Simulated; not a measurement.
# BeTe (rocksalt type): optics inputs, tried as typed

Aim: run 3 optics inputs for BeTe (rocksalt type) as typed, and read from each log whether it ends well.

Computed with an electronic-structure code (plane waves, PAW; the settings change from run to run, as each input shows, unless a step's input says otherwise).

## 1. The system as given

It takes space group Fm-3m (No. 225, cubic). The conventional cell has a = 5.366 Å, b = 5.366 Å, c = 5.366 Å, α = 90.00°, β = 90.00°, γ = 90.00°. Be (site symmetry m-3m) has 6 Te at 2.68 Å as nearest neighbours. Around Te (site symmetry m-3m) lie 6 Be at 2.68 Å.

As a file:

```cif
data_structure
_symmetry_space_group_name_H-M 'P 1'
_symmetry_Int_Tables_number 1
_cell_length_a 3.7947
_cell_length_b 3.7947
_cell_length_c 3.7947
_cell_angle_alpha 60.000
_cell_angle_beta 60.000
_cell_angle_gamma 60.000
_cell_volume 38.64
loop_
_atom_site_label
_atom_site_type_symbol
_atom_site_fract_x
_atom_site_fract_y
_atom_site_fract_z
_atom_site_occupancy
Be1 Be 0.00000 0.00000 0.00000 1
Te1 Te 0.50000 0.50000 0.50000 1
```

The cell was relaxed beforehand with r2SCAN; those runs aren't shown. No run includes spin-orbit coupling, which matters for Te.

For scale, an earlier run with the standard settings (PBE, 6×6×6, gaussian width 0.1 eV, scissors 0 eV) gave tallest peak of ε₂: 81.2 at 2.90 eV.

## 2. Try 1

File input.yaml:

```yaml
crystal:
  lattice:
    - [0.0, 2.6832298771, 2.6832298771]
    - [2.6832298771, 0.0, 2.6832298771]
    - [2.6832298771, 2.6832298771, 0.0]
  atoms:
    - { symbol: Be, position: [0.0, 0.0, 0.0] }
    - { symbol: Te, position: [0.5, 0.5, 0.5] }
kpoints:
  mp_grid: { grid: [4, 4, 4] }
hamiltonian:
  xc: pbesol
scf:
  occupations: { method: fermi_dirac, width: 0.02 }
output:
  optics:
    e_range: [2, 6]
    de: 0.2
    sigma: 0.25
    scissors: 0
    scheme: gaussian
    drude_damping: 0.1
    bands: { spectra_wanted_up_to: 6 }
```

Started as:

```sh
> dft run input.yaml --threads 4 --pin off --max-ram 3686MiB --backend cpu --events-out ev --progress --plain --runs-dir out
```

The log of the run:

```text
Warning: RAYON_NUM_THREADS=4 ignored (pool sized by the plan → 4); use --threads N
Engine: dft, aarch64-unknown-linux-gnu
Pseudopotentials: kind: paw
Pseudopotential: Be, paw, valence charge 2, recommended cutoff 420 eV (normal), Be.paw
Pseudopotential: Te, paw, valence charge 16, recommended cutoff 420 eV (normal), Te.paw
Functional definition: PBEsol
  exchange = pbesol_x
  correlation = pbesol_c
Crystal: 2 atoms, lattice volume = 38.637 Å³
Basis set: ecut = 420 eV, 749 PW (Γ)
Bands: 13, of which v1, the nominal top of the filled ones, is band 9 counted from 1 (8 counted from 0)
Symmetry: 48 space group operations
Space group: Fm-3m (ITA 225), of the structure as read, at distance tolerance 3.4e-5 Å
k-points: 8 of 64
Non-local potential: Be, projectors of the file, l = 0: 2, l = 1: 2, l = 2: 1
Non-local potential: Te, projectors of the file, l = 0: 2, l = 1: 2, l = 2: 2, l = 3: 2
PAW form: soft (Blöchl's): semilocal exchange-correlation on the pseudo side does not see the compensation charge
PAW frozen core: Be, regenerated for the run's functional, and the local potential with it (the file was generated under x = pbe(κ = 0.804, μ = 0.2195149727645171), c = pbe(β = 0.06672455060314922))
PAW frozen core: Te, regenerated for the run's functional, and the local potential with it (the file was generated under x = pbe(κ = 0.804, μ = 0.2195149727645171), c = pbe(β = 0.06672455060314922))
PAW one-centre angular grid: Be, 110 points (default); XC on 64 Gauss nodes
PAW one-centre angular grid: Te, 590 points (default); XC on 64 Gauss nodes
Initial density: superposition of atomic densities (neutral atoms: chi_scale 0, normalization atom), corrected by the library's trained network
Initial wavefunctions: pseudopotential atomic-orbital guess
Functional: x = pbesol(κ = 0.804, μ = 0.12345679012345678), c = pbesol(β = 0.046)
SCF iter   1: F=—  HF=-6991.449393 eV  |F-HF|=—  |Δ(HF+E_count)|=         —  Δρ=3.52e-3  dr2=7.07e-3  ethr=1.77e-3  ⟨swp⟩=8.4  Hψ=644  notcnv=0
preconditioner: auto → none  [insulator: Δε(μ)=1.108 eV  Ē_g=10.026 eV  σ=0.020 eV  W_gap=0.62  n_scr=14 (ndim 8)  ℏωp=16.9 eV  f_vac=0.000  D(μ)=3.41/eV (n_scr^D=50)  ε∞_Penn≈3.8]
SCF iter   2: F=—  HF=-6991.446952 eV  |F-HF|=—  |Δ(HF+E_count)|=   2.44e-3  Δρ=7.91e-4  dr2=1.40e-4  ethr=3.93e-5  ⟨swp⟩=2.4  Hψ=204  notcnv=0
SCF iter   3: F=—  HF=-6991.446870 eV  |F-HF|=—  |Δ(HF+E_count)|=   8.13e-5  Δρ=2.40e-4  dr2=1.63e-5  ethr=7.80e-7  ⟨swp⟩=2.0  Hψ=177  notcnv=0
SCF iter   4: F=—  HF=-6991.446874 eV  |F-HF|=—  |Δ(HF+E_count)|=   4.02e-6  Δρ=6.87e-5  dr2=6.19e-7  ethr=9.06e-8  ⟨swp⟩=2.0  Hψ=125  notcnv=0
SCF iter   5: F=—  HF=-6991.446878 eV  |F-HF|=—  |Δ(HF+E_count)|=   4.27e-6  Δρ=2.44e-6  dr2=1.17e-9  ethr=3.44e-9  ⟨swp⟩=2.0  Hψ=133  notcnv=0
SCF iter   6: F=—  HF=-6991.446878 eV  |F-HF|=—  |Δ(HF+E_count)|=  9.86e-10  Δρ=2.95e-7  dr2=2.09e-11  ethr=6.49e-12  ⟨swp⟩=2.0  Hψ=177  notcnv=0
SCF iter   7: F=-6991.446878 eV  HF=-6991.446878 eV  |F-HF|=3.64e-12  |Δ(HF+E_count)|=  1.27e-11  Δρ=1.68e-8  dr2=6.06e-14  ethr=1.00e-12  ⟨swp⟩=3.5  Hψ=284  notcnv=0
SCF 1 converged in 7 iterations: F = -6991.446878 eV  dr2 = 6.06e-14
NSCF: frozen V_eff on 8 k-points
Optics k sum: 0 of 8 k-points
[...]
output.optics: what the bands over the 17 summed would add to eps1, eps2 and the energy-loss function is held between a lower and an upper bound (8 Lanczos steps). eps1, eps2 and their loss function (loss_summed_bands) are given on every row as the summed bands alone make them. Along an axis, on a row where the two bounds hold the loss function to about 1 % of the greater of itself and 0.5 % of |1/eps|, its cell (loss_completed) is given, with the completed eps1 and eps2 that it is formed of (a cell that is left empty reads nan in the table and null in the record). The two bounds hold it so along every axis on all 21 rows up to 6.000 eV. The run works to bound the rows up to 6.000 eV and no higher ones: a peak of the loss function over that energy may be left empty with no warning. To have the run work for it, set output.optics.bands.spectra_wanted_up_to to a higher energy. perfect_screening_sum, loss_f_sum_n_eff and, beside carriers, perfect_screening_limit are those of loss_summed_bands: over the bounded function the two sums would run over rows that are not all bounded, and lack what the bands left out lay past the top of the energy grid. Bounded is said of the bands left out alone, which are those that the basis at basis.ecutwfc holds: it says nothing of that cutoff, of the k-point mesh, of what the sum inside its cells errs by (eps2_relative_error), of the factors of all_electron_strengths, nor of how far the SCF is converged. The bands left out are taken at the k-points, and what their mean over the points' cells stands off that by is in neither bound: the run's estimate of it, which the test of a row counts in, is 0.11 % of |eps| at the most among the values given; where the mean stood off by over 0.5 % the points' spread read 0.1 to 3 times that
SCF converged after 7 iterations
Free energy (F): -6991.446878 eV
Harris-Foulkes:  -6991.446878 eV  (|F-HF|=3.64e-12)
Internal energy: -6991.442555 eV  (E = F + TS)
E sigma→0 (E₀):  -6991.444717 eV
Entropy (-TS):   -0.004323 eV (-2.162 meV/atom)
Fermi energy:    9.595738 eV
--- Per-component energies (eV) ---
  E_band       = -231.091701
  E_kinetic    = 199.729668
  E_local      = -1200.474097  (includes V_loc(G=0)·N_el)
  E_nonlocal   = -303.359225
  E_hartree    = 789.962725
  E_xc         = -142.405196
  E_vxc        = -124.368049  (∫ρ·V_xc dr)
  E_paw        = -4642.397827  (= ΣΔE_a)
  E_vpaw       = -382.545224  (= ΣTr[D̂ρ^β])
  E_aug_tail   = -0.000218  (compensation charges beyond the density's cutoff)
  E_ewald      = -1692.882732
  E_core_change = 0.384347  (= ΣΔE_core)
  E_smearing   = -0.004323  (= −TS)
  E_closure    = -0.000000  (closes the sum)
  Σ components = -6991.446878   (vs F -6991.446878, Δ=0.00e0)
--- Band table (eV; the first three rows and the last of 8) ---
  k-point 0: bands = ["-26.7562", "-26.7562", "-26.7531", "-26.7531", "-26.7531", "-3.5170", "9.5744", "9.5744", "9.5744", "12.8245", "16.0663", "16.0663", "16.0663"]
  k-point 1: bands = ["-26.7570", "-26.7570", "-26.7519", "-26.7495", "-26.7495", "-2.7765", "5.8333", "9.4926", "9.4926", "13.2911", "13.6365", "13.6365", "15.7027"]
  k-point 2: bands = ["-26.7583", "-26.7583", "-26.7507", "-26.7455", "-26.7455", "-1.5920", "3.0476", "9.5756", "9.5756", "12.1163", "12.1163", "12.7104", "15.3302"]
  k-point 7: bands = ["-26.7586", "-26.7539", "-26.7494", "-26.7494", "-26.7421", "-0.7285", "4.9193", "4.9193", "5.6627", "13.1791", "13.2557", "17.1633", "17.1633"]
```

It took 2.7 s on 4 threads of Arm Neoverse V1, shared host; peak memory 0.41 GiB.

From the head of optics.tsv:

```
# eps2_relative_error = 0.0042
# drude_weight_relative_error = 0.0500
# drude_damping_ev = 1e-1
# drude_plasma_energy_squared_ev2(xx yy zz xy xz yz) = 21.415689 21.415689 21.415689 0.000000 -0.000000 -0.000000
# drude_plasma_energy_ev(xx yy zz) = 4.627709 4.627709 4.627709
# f_sum_n_eff(xx yy zz) = 8.740691 8.740691 8.740691 of n_electrons = 18.000000
# n_bands = 17
# n_bands_set_by = photon_energy
# valid_up_to_ev = 8.518896
```

The dielectric function from optics.tsv (isotropic):

```tsv
E (eV)	ε₂ xx	ε₁ xx
2.00	0.35	23.02
2.20	1.47	31.51
2.40	10.48	44.76
2.60	35.97	50.18
2.80	61.11	28.86
3.00	58.42	-2.43
3.20	40.45	-14.99
3.40	28.69	-14.88
3.60	23.05	-13.21
3.80	20.00	-12.92
4.00	16.39	-13.54
4.20	12.58	-12.74
4.40	9.99	-11.27
4.60	8.15	-9.90
4.80	6.74	-8.60
5.00	5.72	-7.37
5.20	4.91	-6.27
5.40	4.21	-5.12
5.60	3.76	-3.69
5.80	4.13	-1.94
6.00	5.92	-1.03
```

Tallest peaks of ε₂: 61.1 at 2.80 eV.

## 3. Try 2

input.yaml: that of step 2 with these lines changed.

```diff
@@ -9,5 +9,5 @@
 kpoints:
-  mp_grid: { grid: [4, 4, 4] }
+  mp_grid: { grid: [8, 8, 8] }
 hamiltonian:
-  xc: pbesol
+  xc: r2scan
 scf:
@@ -16,8 +16,8 @@
   optics:
-    e_range: [2, 6]
+    e_range: [0, 10]
     de: 0.2
-    sigma: 0.25
+    sigma: 0.03
     scissors: 0
     scheme: gaussian
-    drude_damping: 0.1
-    bands: { spectra_wanted_up_to: 6 }
+    drude_damping: 0.02
+    bands: scf
```

Started as:

```sh
> dft run input.yaml --threads 4 --pin off --max-ram 3686MiB --backend cpu --events-out ev --progress --plain --runs-dir out
```

The log of the run:

```text
Warning: RAYON_NUM_THREADS=4 ignored (pool sized by the plan → 4); use --threads N
Engine: dft, aarch64-unknown-linux-gnu
Pseudopotentials: kind: paw
Pseudopotential: Be, paw, valence charge 2, recommended cutoff 500 eV (meta_gga), Be.paw
Pseudopotential: Te, paw, valence charge 16, recommended cutoff 500 eV (meta_gga), Te.paw
Functional definition: r2SCAN
  parameter k0 = 0.174
  parameter k1 = 0.065
  parameter a1 = 4.9479
  exchange = r2scan_x(k0 = k0, k1 = k1, a1 = a1)
  correlation = r2scan_c
Crystal: 2 atoms, lattice volume = 38.637 Å³
Basis set: ecut = 500 eV, 941 PW (Γ), exchange–correlation on 120×120×120 points (64 copies of the dense FFT grid, shifted against one another)
Bands: 13, of which v1, the nominal top of the filled ones, is band 9 counted from 1 (8 counted from 0)
Symmetry: 48 space group operations
Space group: Fm-3m (ITA 225), of the structure as read, at distance tolerance 3.4e-5 Å
k-points: 29 of 512
Non-local potential: Be, projectors of the file, l = 0: 2, l = 1: 2, l = 2: 1
Non-local potential: Te, projectors of the file, l = 0: 2, l = 1: 2, l = 2: 2, l = 3: 2
PAW form: soft (Blöchl's): semilocal exchange-correlation on the pseudo side does not see the compensation charge
PAW frozen core: Be, regenerated for the run's functional (the file was generated under x = pbe(κ = 0.804, μ = 0.2195149727645171), c = pbe(β = 0.06672455060314922))
PAW frozen core: Te, regenerated for the run's functional (the file was generated under x = pbe(κ = 0.804, μ = 0.2195149727645171), c = pbe(β = 0.06672455060314922))
PAW one-centre angular grid: Be, 302 points (default); XC on 255 of its mesh's 2635 points in the sphere
PAW one-centre angular grid: Te, 590 points (default); XC on 160 Gauss nodes
Initial density: superposition of atomic densities (neutral atoms: chi_scale 0, normalization atom), corrected by the library's trained network
Initial wavefunctions: pseudopotential atomic-orbital guess
Functional: x = r2scan, c = r2scan; τ floored in thin density (d = 2e-4 eV/Å³)
SCF iter   1: F=—  HF=-7087.877730 eV  |F-HF|=—  |Δ(HF+E_count)|=         —  Δρ=3.03e-3  dr2=4.25e-3  dr2_τ=9.98e-3  ethr=1.77e-3  ⟨swp⟩=6.9  Hψ=2349  notcnv=0
preconditioner: auto → none  [insulator: Δε(μ)=0.172 eV  Ē_g=10.862 eV  σ=0.020 eV  W_gap=0.88  n_scr=14 (ndim 8)  ℏωp=16.9 eV  f_vac=0.000  D(μ)=0.53/eV (n_scr^D=0)  ε∞_Penn≈3.4]
SCF iter   2: F=—  HF=-7087.915174 eV  |F-HF|=—  |Δ(HF+E_count)|=   3.74e-2  Δρ=1.68e-3  dr2=9.50e-4  dr2_τ=1.52e-5  ethr=2.36e-5  ⟨swp⟩=2.9  Hψ=907  notcnv=0
SCF iter   3: F=—  HF=-7087.915530 eV  |F-HF|=—  |Δ(HF+E_count)|=   3.56e-4  Δρ=3.07e-4  dr2=2.14e-5  dr2_τ=2.24e-6  ethr=5.28e-6  ⟨swp⟩=2.1  Hψ=679  notcnv=0
SCF iter   4: F=—  HF=-7087.915540 eV  |F-HF|=—  |Δ(HF+E_count)|=   1.04e-5  Δρ=8.44e-5  dr2=1.55e-6  dr2_τ=2.87e-8  ethr=1.19e-7  ⟨swp⟩=2.0  Hψ=618  notcnv=0
SCF iter   5: F=—  HF=-7087.915542 eV  |F-HF|=—  |Δ(HF+E_count)|=   1.49e-6  Δρ=1.92e-5  dr2=2.67e-7  dr2_τ=1.07e-9  ethr=8.61e-9  ⟨swp⟩=2.0  Hψ=501  notcnv=0
SCF iter   6: F=—  HF=-7087.915541 eV  |F-HF|=—  |Δ(HF+E_count)|=   1.08e-7  Δρ=2.98e-6  dr2=1.61e-9  dr2_τ=9.55e-11  ethr=1.48e-9  ⟨swp⟩=3.0  Hψ=649  notcnv=0
SCF iter   7: F=—  HF=-7087.915542 eV  |F-HF|=—  |Δ(HF+E_count)|=   7.10e-9  Δρ=2.46e-7  dr2=1.29e-11  dr2_τ=1.21e-12  ethr=8.96e-12  ⟨swp⟩=2.0  Hψ=495  notcnv=0
SCF iter   8: F=-7087.915542 eV  HF=-7087.915542 eV  |F-HF|=9.09e-12  |Δ(HF+E_count)|=  1.22e-10  Δρ=1.09e-7  dr2=3.99e-12  dr2_τ=5.15e-14  ethr=1.00e-12  ⟨swp⟩=3.1  Hψ=908  notcnv=0
SCF 1 converged in 8 iterations: F = -7087.915542 eV  dr2 = 3.99e-12
Optics k sum: 0 of 29 k-points
[...]
SCF converged after 8 iterations
Free energy (F): -7087.915542 eV
Harris-Foulkes:  -7087.915542 eV  (|F-HF|=9.09e-12)
Internal energy: -7087.914724 eV  (E = F + TS)
E sigma→0 (E₀):  -7087.915133 eV
Entropy (-TS):   -0.000817 eV (-0.409 meV/atom)
Fermi energy:    9.875777 eV
--- Per-component energies (eV) ---
  E_band       = -243.728352
  E_kinetic    = 198.399199
  E_local      = -1196.065116  (includes V_loc(G=0)·N_el)
  E_nonlocal   = -306.050082
  E_hartree    = 789.341623
  E_xc         = -133.250352
  E_vxc        = -132.931533  (∫ρ·V_xc dr)
  E_paw        = -4747.680054  (= ΣΔE_a)
  E_vpaw       = -393.430123  (= ΣTr[D̂ρ^β])
  E_aug_tail   = -0.000039  (compensation charges beyond the density's cutoff)
  E_vtau       = 7.666046  (kinetic-family band-sum trace: ∫τ·v_τ [+ j·A + Jᵃ·Aᵃ] dr)
  E_ewald      = -1692.882732
  E_core_change = 0.272828  (= ΣΔE_core)
  E_smearing   = -0.000817  (= −TS)
  E_closure    = 0.000000  (closes the sum)
  Σ components = -7087.915542   (vs F -7087.915542, Δ=0.00e0)
--- Band table (eV; the first three rows and the last of 29) ---
  k-point 0: bands = ["-27.8163", "-27.8163", "-27.8081", "-27.8081", "-27.8081", "-4.1194", "9.5300", "9.5300", "9.5300", "13.4769", "16.7113", "16.7113", "16.7113"]
  k-point 1: bands = ["-27.8164", "-27.8164", "-27.8077", "-27.8071", "-27.8071", "-3.9140", "8.0640", "9.4877", "9.4877", "14.0977", "15.6219", "15.6219", "16.5467"]
  k-point 2: bands = ["-27.8170", "-27.8170", "-27.8067", "-27.8044", "-27.8044", "-3.3301", "5.6607", "9.4313", "9.4313", "13.9251", "14.0425", "14.0425", "16.3193"]
  k-point 28: bands = ["-27.8193", "-27.8138", "-27.8039", "-27.8039", "-27.7958", "-1.1350", "4.7257", "4.7257", "5.4271", "13.3989", "13.7401", "17.8087", "17.8087"]
```

Wall time 8.6 s (4 threads of Arm Neoverse V1, shared host); peak memory 0.71 GiB.

From the head of optics.tsv:

```
# eps2_relative_error = 0.0036
# drude_weight_relative_error = 0.0372
# drude_damping_ev = 2e-2
# drude_plasma_energy_squared_ev2(xx yy zz xy xz yz) = 16.311509 16.311509 16.311509 0.000000 0.000000 -0.000000
# drude_plasma_energy_ev(xx yy zz) = 4.038751 4.038751 4.038751
# f_sum_n_eff(xx yy zz) = 7.467923 7.467923 7.467923 of n_electrons = 18.000000
# n_bands = 13
# valid_up_to_ev = 6.354432
```

The dielectric function from optics.tsv (isotropic), one row in 2 (narrow peaks fall between the rows), cut at 6.2 eV, above which the bands summed leave lines out:

```tsv
E (eV)	ε₂ xx	ε₁ xx
0.20	40.38	-390.01
0.60	1.52	-31.18
1.00	0.48	-1.55
1.40	0.22	7.47
1.80	0.08	12.81
2.20	0.04	18.29
2.60	0.06	28.64
3.00	43.66	49.22
3.40	46.44	-18.86
3.80	21.57	-11.87
4.20	17.67	-8.14
4.60	15.04	-10.79
5.00	8.94	-9.14
5.40	6.21	-7.31
5.80	4.74	-5.59
6.20	3.71	-3.78
```

Tallest peaks of ε₂ in the range shown: 78.5 at 3.20 eV, 15.0 at 4.60 eV. The bands are partly filled, so the low end hangs on the mesh and the damping.

[end of part 1 of 2]
